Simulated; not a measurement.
# ZrCoSb3 (element-swapped structure): how the settings move a single-point run

How sensitive is a single-point run of ZrCoSb3 (element-swapped structure) to its settings? A reference run comes first, then four runs with altered input.

Method: reference: DFT r2SCAN, plane waves, PAW, scalar-relativistic, no spin polarisation.

**1. The starting structure**

Symmetry: Pm-3m, No. 221, cubic system. Conventional cell: a = 4.495 Å, b = 4.495 Å, c = 4.495 Å, α = 90.00°, β = 90.00°, γ = 90.00°. Sb (site symmetry 4/mmm) is surrounded by 2 Co at 2.25 Å. Co (site symmetry m-3m) has 6 Sb at 2.25 Å as nearest neighbours. Zr (site symmetry m-3m) is surrounded by 12 Sb at 3.18 Å.

Structure file:

```cif
data_structure
_symmetry_space_group_name_H-M 'Pm-3m'
_symmetry_Int_Tables_number 221
_cell_length_a 4.4949
_cell_length_b 4.4949
_cell_length_c 4.4949
_cell_angle_alpha 90.000
_cell_angle_beta 90.000
_cell_angle_gamma 90.000
_cell_volume 90.82
loop_
_atom_site_label
_atom_site_type_symbol
_atom_site_symmetry_multiplicity
_atom_site_Wyckoff_symbol
_atom_site_fract_x
_atom_site_fract_y
_atom_site_fract_z
_atom_site_occupancy
Sb1 Sb 3 c 0.50000 0.50000 0.00000 1
Co1 Co 1 b 0.50000 0.50000 0.50000 1
Zr1 Zr 1 a 0.00000 0.00000 0.00000 1
```

**2. Baseline**

input.yaml reads:

```yaml
crystal:
  lattice:
    - [4.494945, 0.0, 0.0]
    - [0.0, 4.494945, 0.0]
    - [0.0, 0.0, 4.494945]
  atoms:
    - { symbol: Sb, position: [0.5, 0.5, 0.0] }
    - { symbol: Sb, position: [0.0, 0.5, 0.5] }
    - { symbol: Sb, position: [0.5, 0.0, 0.5] }
    - { symbol: Co, position: [0.5, 0.5, 0.5] }
    - { symbol: Zr, position: [0.0, 0.0, 0.0] }
  symmetry: { tolerance: 0.0003 }
kpoints:
  mp_grid: { grid: [4, 4, 4], shift: [0, 0, 0] }
magnetization:
  spin_polarized: false
scf:
  occupations: { method: fermi_dirac }
hamiltonian:
  pseudopotentials: { kind: paw }
  xc: r2scan
basis:
  ecutwfc: 500
output:
  forces: true
  stress: true
  eigenvalues: true
```

Run with:

```console
$ dft run input.yaml --threads 1 --pin off --max-ram 2560MiB --backend cpu --events-out ev --progress --plain --runs-dir out
```

Output, cut to the lines that bear on the results:

```text
Warning: RAYON_NUM_THREADS=1 ignored (pool sized by the plan → 1); use --threads N
[...]
Pseudopotentials: kind: paw
Pseudopotential: Sb, paw, valence charge 15, recommended cutoff 500 eV (meta_gga), Sb.paw
Pseudopotential: Co, paw, valence charge 17, recommended cutoff 500 eV (meta_gga), Co.paw
Pseudopotential: Zr, paw, valence charge 12, recommended cutoff 500 eV (meta_gga), Zr.paw
Functional definition: r2SCAN
[...]
Crystal: 5 atoms, lattice volume = 90.818 Å³
Basis set: ecut = 500 eV, 2325 PW (Γ), exchange–correlation on 144×144×144 points (64 copies of the dense FFT grid, shifted against one another)
Bands: 45, of which v1, the nominal top of the filled ones, is band 37 counted from 1 (36 counted from 0)
Symmetry: 48 space group operations
Space group: Pm-3m (ITA 221), of the structure as read, at distance tolerance 1.3e-3 Å
k-points: 10 of 64
[...]
SCF iter   1: F=—  HF=-28818.652387 eV  |F-HF|=—  |Δ(HF+E_count)|=         —  Δρ=4.24e-2  dr2=1.84e0  dr2_τ=1.77e-1  ethr=1.77e-3  ⟨swp⟩=7.4  Hψ=1792  notcnv=0
[...]
SCF iter  10: F=-28818.760530 eV  HF=-28818.760530 eV  |F-HF|=5.60e-10  |Δ(HF+E_count)|=   3.07e-7  Δρ=1.01e-5  dr2=6.93e-8  dr2_τ=2.67e-9  ethr=1.35e-10  ⟨swp⟩=3.2  Hψ=1856  notcnv=0
[...]
SCF converged after 10 iterations
Free energy (F): -28818.760530 eV
[...]
E sigma→0 (E₀):  -28818.653526 eV
Entropy (-TS):   -0.214008 eV (-42.802 meV/atom)
Fermi energy:    17.435923 eV
[...]
--- Forces (eV/Å), atoms counted from 1 ---
  atom   1  Sb    -0.00000000    -0.00000000     0.00000000
  atom   2  Sb     0.00000000     0.00000000     0.00000000
  atom   3  Sb     0.00000000    -0.00000000    -0.00000000
  atom   4  Co     0.00000000    -0.00000000    -0.00000000
  atom   5  Zr    -0.00000000    -0.00000000    -0.00000000
[...]
--- Stress (GPa, compression-positive) ---
       40.102077       0.000000       0.000000
        0.000000      40.102077       0.000000
        0.000000       0.000000      40.102077
  P = ⅓ Tr σ = 40.1021 GPa (401.021 kbar)
--- Band table (eV; the first three rows and the last of 10) ---
[...]
```

It took 9.1 s on 1 thread of Arm Neoverse V1, shared host; peak memory 0.6 GiB.

**3. Variant: mp_grid.shift [0.5, 0.5, 0.5], dr2_threshold 1.0e-11, xc_grid 2**

input.yaml, as its differences from that of step 2:

```diff
@@ -13,3 +13,3 @@
 kpoints:
-  mp_grid: { grid: [4, 4, 4], shift: [0, 0, 0] }
+  mp_grid: { grid: [4, 4, 4], shift: [0.5, 0.5, 0.5] }
 magnetization:
@@ -18,2 +18,3 @@
   occupations: { method: fermi_dirac }
+  convergence: { dr2_threshold: 1.0e-11 }
 hamiltonian:
@@ -23,2 +24,3 @@
   ecutwfc: 500
+  xc_grid: 2
 output:
```

Run with:

```console
$ dft run input.yaml --threads 1 --pin off --max-ram 2560MiB --backend cpu --events-out ev --progress --plain --runs-dir out
```

Output, cut to the lines that bear on the results:

```text
Warning: RAYON_NUM_THREADS=1 ignored (pool sized by the plan → 1); use --threads N
[...]
[... 5 set-up lines as earlier in the session ...]
[...]
Crystal: 5 atoms, lattice volume = 90.818 Å³
Basis set: ecut = 500 eV, 2325 PW (Γ), exchange–correlation on 72×72×72 points (8 copies of the dense FFT grid, shifted against one another)
Bands: 45, of which v1, the nominal top of the filled ones, is band 37 counted from 1 (36 counted from 0)
[... 2 set-up lines as earlier in the session ...]
k-points: 4 of 64
[...]
SCF iter   1: F=—  HF=-28818.823817 eV  |F-HF|=—  |Δ(HF+E_count)|=         —  Δρ=3.94e-2  dr2=1.50e0  dr2_τ=1.68e-1  ethr=1.77e-3  ⟨swp⟩=7.2  Hψ=725  notcnv=0
[...]
SCF iter  17: F=-28818.943809 eV  HF=-28818.943809 eV  |F-HF|=1.46e-11  |Δ(HF+E_count)|=  1.09e-11  Δρ=9.96e-9  dr2=1.10e-13  dr2_τ=2.47e-15  ethr=1.00e-12  ⟨swp⟩=5.8  Hψ=696  notcnv=0
[...]
SCF converged after 17 iterations
Free energy (F): -28818.943809 eV
[...]
E sigma→0 (E₀):  -28818.886890 eV
Entropy (-TS):   -0.113838 eV (-22.768 meV/atom)
Fermi energy:    17.519457 eV
[...]
--- Forces (eV/Å), atoms counted from 1 ---
  atom   1  Sb    -0.00000000    -0.00000000    -0.00000000
  atom   2  Sb     0.00000000     0.00000000     0.00000000
  atom   3  Sb     0.00000000    -0.00000000    -0.00000000
  atom   4  Co     0.00000000     0.00000000     0.00000000
  atom   5  Zr    -0.00000000    -0.00000000    -0.00000000
[...]
--- Stress (GPa, compression-positive) ---
       39.394357      -0.000000       0.000000
        0.000000      39.394357       0.000000
       -0.000000       0.000000      39.394357
  P = ⅓ Tr σ = 39.3944 GPa (393.944 kbar)
--- Band table (eV) ---
[...]
```

Wall time 5.5 s (1 thread of Arm Neoverse V1, shared host); peak memory 0.4 GiB.

Changing the k-point mesh, convergence setting and numerical grids moves the energy by -36.7 meV/atom, and the pressure goes from 40.1 to 39.4 GPa. Of the settings changed, the mesh is the one that moves energies this far. Cost: 17 SCF cycles against 10, 5.5 s against 9.1 s.

**4. Variant: scf.algorithm density_mixing, pseudopotentials.kind nc, pseudopotentials.accuracy standard, ecutrho_ratio 6**

input.yaml, as its differences from that of step 2:

```diff
@@ -18,4 +18,5 @@
   occupations: { method: fermi_dirac }
+  algorithm: density_mixing
 hamiltonian:
-  pseudopotentials: { kind: paw }
+  pseudopotentials: { kind: nc, accuracy: standard }
   xc: r2scan
@@ -23,2 +24,3 @@
   ecutwfc: 500
+  ecutrho_ratio: 6
 output:
```

Run with:

```console
$ dft run input.yaml --threads 1 --pin off --max-ram 2560MiB --backend cpu --events-out ev --progress --plain --runs-dir out
```

Output, cut to the lines that bear on the results:

```text
Warning: basis.ecutwfc = 500 eV is below the records' recommended 1306.14654 eV, and the density's cutoff is lower with it unless basis.ecutrho_ratio is high enough to keep the records' density cutoff: compare with a run at a higher cutoff
Warning: basis.ecutrho_ratio = 6 (ecutrho = 3000 eV) is below the records' recommended 5224.586159 eV
Warning: hamiltonian.xc reads the kinetic-energy density τ on the library's norm-conserving files, and those of Sb, Co, Zr were made for PBE. This build holds files of Sb, Zr that were made for r²SCAN, which a deck under this functional can read where it names no table [...]
Warning: RAYON_NUM_THREADS=1 ignored (pool sized by the plan → 1); use --threads N
[...]
Pseudopotentials: kind: nc
Pseudopotential: Sb, nc, valence charge 15, recommended cutoff 1088.45545 eV (normal), Sb.nc.paw (PseudoDojo's, or run here from an input of PseudoDojo's; its table is named by hamiltonian.pseudopotentials.accuracy)
Pseudopotential: Co, nc, valence charge 17, recommended cutoff 1306.14654 eV (normal), Co.nc.paw (PseudoDojo's, or run here from an input of PseudoDojo's; its table is named by hamiltonian.pseudopotentials.accuracy)
[...]
Bands: 45, of which v1, the nominal top of the filled ones, is band 37 counted from 1 (36 counted from 0)
[... 2 set-up lines as earlier in the session ...]
k-points: 10 of 64
[...]
SCF iter   1: F=—  HF=-12989.662602 eV  |F-HF|=—  |Δ(HF+E_count)|=         —  Δρ=4.04e-1  dr2=7.60e1  dr2_τ=7.86e2  ethr=3.10e-3  ⟨swp⟩=7.2  Hψ=2101  notcnv=0
[...]
SCF iter  12: F=-12971.118624 eV  HF=-12971.118624 eV  |F-HF|=1.54e-9  |Δ(HF+E_count)|=  3.98e-10  Δρ=1.02e-6  dr2=1.69e-9  dr2_τ=3.21e-9  ethr=8.66e-12  ⟨swp⟩=2.0  Hψ=1361  notcnv=0
[...]
SCF converged after 12 iterations
Free energy (F): -12971.118624 eV
[...]
E sigma→0 (E₀):  -12971.027641 eV
Entropy (-TS):   -0.181966 eV (-36.393 meV/atom)
Fermi energy:    17.970684 eV
[...]
--- Forces (eV/Å), atoms counted from 1 ---
  atom   1  Sb     0.00000000     0.00000000    -0.00000000
  atom   2  Sb     0.00000000     0.00000000    -0.00000000
  atom   3  Sb     0.00000000    -0.00000000     0.00000000
  atom   4  Co     0.00000000    -0.00000000     0.00000000
  atom   5  Zr    -0.00000000    -0.00000000    -0.00000000
[...]
--- Stress (GPa, compression-positive) ---
       32.200389       0.000000       0.000000
        0.000000      32.200389       0.000000
        0.000000       0.000000      32.200389
  P = ⅓ Tr σ = 32.2004 GPa (322.004 kbar)
--- Band table (eV; the first three rows and the last of 10) ---
[...]
```

Wall time 11 s (1 thread of Arm Neoverse V1, shared host); peak memory 0.6 GiB.

After a change of potentials the difference of the totals has no physical meaning; the pressure goes from 40.1 to 32.2 GPa. The numerical grids changed too. The cutoff is far under what these potentials recommend, so these values carry a basis error that can be large.

**5. Variant: occupations.method cold, occupations.width 0.15**

input.yaml, as its differences from that of step 2:

```diff
@@ -17,3 +17,3 @@
 scf:
-  occupations: { method: fermi_dirac }
+  occupations: { method: cold, width: 0.15 }
 hamiltonian:
```

Run with:

```console
$ dft run input.yaml --threads 1 --pin off --max-ram 2560MiB --backend cpu --events-out ev --progress --plain --runs-dir out
```

Output, cut to the lines that bear on the results:

```text
Warning: RAYON_NUM_THREADS=1 ignored (pool sized by the plan → 1); use --threads N
[...]
[... 5 set-up lines as earlier in the session ...]
[...]
Crystal: 5 atoms, lattice volume = 90.818 Å³
Basis set: ecut = 500 eV, 2325 PW (Γ), exchange–correlation on 144×144×144 points (64 copies of the dense FFT grid, shifted against one another)
Bands: 45, of which v1, the nominal top of the filled ones, is band 37 counted from 1 (36 counted from 0)
[... 2 set-up lines as earlier in the session ...]
k-points: 10 of 64
[...]
SCF converged after 11 iterations
Stability not checked: this state was not tested for a lower state beside it, because cold or Methfessel-Paxton smearing, or corrected tetrahedra, fill the levels in a way that the test cannot read (fill_not_monotonic; see scf.lower_state_search)
Free energy (F): -28818.636310 eV
[...]
E sigma→0 (E₀):  -28818.629744 eV
Entropy (-TS):   -0.019698 eV (-3.940 meV/atom)
Fermi energy:    17.421607 eV
[...]
--- Forces (eV/Å), atoms counted from 1 ---
  atom   1  Sb     0.00000000    -0.00000000    -0.00000000
  atom   2  Sb     0.00000000     0.00000000     0.00000000
  atom   3  Sb     0.00000000    -0.00000000    -0.00000000
  atom   4  Co     0.00000000     0.00000000     0.00000000
  atom   5  Zr    -0.00000000     0.00000000     0.00000000
[...]
--- Stress (GPa, compression-positive) ---
       40.297575      -0.000000       0.000000
       -0.000000      40.297575       0.000000
        0.000000       0.000000      40.297575
  P = ⅓ Tr σ = 40.2976 GPa (402.976 kbar)
--- Band table (eV; the first three rows and the last of 10) ---
[...]
```

Wall time 9.4 s (1 thread of Arm Neoverse V1, shared host); peak memory 0.6 GiB.

Changing the smearing moves the energy by +4.8 meV/atom (σ→0 values). Cost: 11 SCF cycles against 10.

**6. Changing settings: mp_grid.grid [3, 3, 3], ecutwfc 14.7 Ry**

input.yaml, as its differences from that of step 2:

```diff
@@ -13,3 +13,3 @@
 kpoints:
-  mp_grid: { grid: [4, 4, 4], shift: [0, 0, 0] }
+  mp_grid: { grid: [3, 3, 3], shift: [0, 0, 0] }
 magnetization:
@@ -22,3 +22,3 @@
 basis:
-  ecutwfc: 500
+  ecutwfc: "14.7 Ry"
 output:
```

Run with:

```console
$ dft run input.yaml --threads 1 --pin off --max-ram 2560MiB --backend cpu --events-out ev --progress --plain --runs-dir out
```

Output, cut to the lines that bear on the results:

```text
Warning: basis.ecutwfc = 200.00368890801178 eV is below the records' recommended 500 eV, and the density's cutoff is lower with it unless basis.ecutrho_ratio is high enough to keep the records' density cutoff: compare with a run at a higher cutoff
Warning: RAYON_NUM_THREADS=1 ignored (pool sized by the plan → 1); use --threads N
[...]
[... 5 set-up lines as earlier in the session ...]
[...]
Crystal: 5 atoms, lattice volume = 90.818 Å³
Basis set: ecut = 200.00368890801178 eV, 587 PW (Γ), exchange–correlation on 96×96×96 points (64 copies of the dense FFT grid, shifted against one another)
Bands: 45, of which v1, the nominal top of the filled ones, is band 37 counted from 1 (36 counted from 0)
[... 2 set-up lines as earlier in the session ...]
k-points: 4 of 27
[...]
SCF iter   1: F=—  HF=-28766.293735 eV  |F-HF|=—  |Δ(HF+E_count)|=         —  Δρ=1.99e-1  dr2=1.75e1  dr2_τ=2.45e0  ethr=1.77e-3  ⟨swp⟩=7.0  Hψ=677  notcnv=0
[...]
SCF iter  12: F=-28762.597715 eV  HF=-28762.597715 eV  |F-HF|=2.56e-8  |Δ(HF+E_count)|=   3.25e-9  Δρ=6.25e-6  dr2=3.11e-8  dr2_τ=2.85e-10  ethr=1.35e-10  ⟨swp⟩=3.2  Hψ=596  notcnv=0
[...]
SCF converged after 12 iterations
Free energy (F): -28762.597715 eV
[...]
E sigma→0 (E₀):  -28762.521825 eV
Entropy (-TS):   -0.151780 eV (-30.356 meV/atom)
Fermi energy:    17.501570 eV
[...]
--- Forces (eV/Å), atoms counted from 1 ---
  atom   1  Sb     0.00000000     0.00000000     0.00000000
  atom   2  Sb     0.00000000     0.00000000    -0.00000000
  atom   3  Sb     0.00000000    -0.00000000    -0.00000000
  atom   4  Co     0.00000000    -0.00000000    -0.00000000
  atom   5  Zr    -0.00000000     0.00000000     0.00000000
[...]
--- Stress (GPa, compression-positive) ---
       53.586462       0.000000      -0.000000
        0.000000      53.586462       0.000000
       -0.000000       0.000000      53.586462
  P = ⅓ Tr σ = 53.5865 GPa (535.865 kbar)
--- Band table (eV) ---
[...]
```

Run time: 2.2 s. Hardware: 1 thread of Arm Neoverse V1, shared host; peak memory 0.35 GiB.

Changing the k-point mesh and cutoff moves the energy by +11.23 eV/atom, and the pressure goes from 40.1 to 53.6 GPa. More than one kind of setting changed, and this run alone doesn't tell their shares apart. The log warns that the cutoff is under what these potentials recommend, so the shift holds truncation error. Cost: 12 SCF cycles against 10, 2.2 s against 9.1 s. The variant is not converged in its settings.

**7. Comparison**

```
                                                                                                           run     ending        energy change  pressure (GPa)  gap (eV)  force (eV/Å)  cycles   time
                                                                                                     reference  converged                    0            40.1      0.00          0.00      10  9.1 s
                                            1: mp_grid.shift [0.5, 0.5, 0.5], dr2_threshold 1.0e-11, xc_grid 2  converged       -36.7 meV/atom            39.4      0.00          0.00      17  5.5 s
2: scf.algorithm density_mixing, pseudopotentials.kind nc, pseudopotentials.accuracy standard, ecutrho_ratio 6  converged       not comparable            32.2      0.00          0.00      12   11 s
                                                            3: occupations.method cold, occupations.width 0.15  converged  +4.8 meV/atom (σ→0)            40.3      0.00          0.00      11  9.4 s
                                                                    4: mp_grid.grid [3, 3, 3], ecutwfc 14.7 Ry  converged       +11.23 eV/atom            53.6      0.00          0.00      12  2.2 s
```

Residual by cycle in the longest SCF loop of each run; runs are numbered as in the table. The quantity is the density residual dr2, in eV.

```
cycle  reference    run 1   run 2    run 3    run 4
    1       1.84      1.5      76     2.51     17.5
    2       7.78     21.7    39.4     39.8     39.4
    4     0.0633   0.0199    1.81   0.0589     12.1
    5    0.00836   0.0872  0.0369  0.00969    0.491
    7     0.0043   2.4e-4  2.4e-4   8.2e-4    0.132
    8     6.9e-6   1.2e-4  6.7e-4   1.1e-4  0.00997
   10     6.9e-8   7.9e-5  5.7e-7   1.4e-5   6.7e-5
   11          -   4.8e-6  6.4e-9   4.8e-8   8.4e-7
   13          -   8.4e-9       -        -        -
   14          -   2.8e-9       -        -        -
   16          -  1.4e-11       -        -        -
   17          -  1.1e-13       -        -        -
```

**Reading.** Runs 2 and 4 ran under the cutoff that the potentials recommend, as the log warns, so basis error is mixed into their values, and swamps them where the cutoff is far short. Of the variants the dearest is «scf.algorithm density_mixing, pseudopotentials.kind nc, pseudopotentials.accuracy standard, ecutrho_ratio 6» (11 s), the cheapest «mp_grid.grid [3, 3, 3], ecutwfc 14.7 Ry» (2.2 s), on a shared host. The structure is not at rest: the sound run finds 40 GPa, so these are no properties of the relaxed crystal. The reference has no spin polarisation; with Co present, a magnetic state may lie lower.

Caveats on the reference run: its mesh is coarse for a cell with so small a gap or none; the structure is made up and not relaxed.
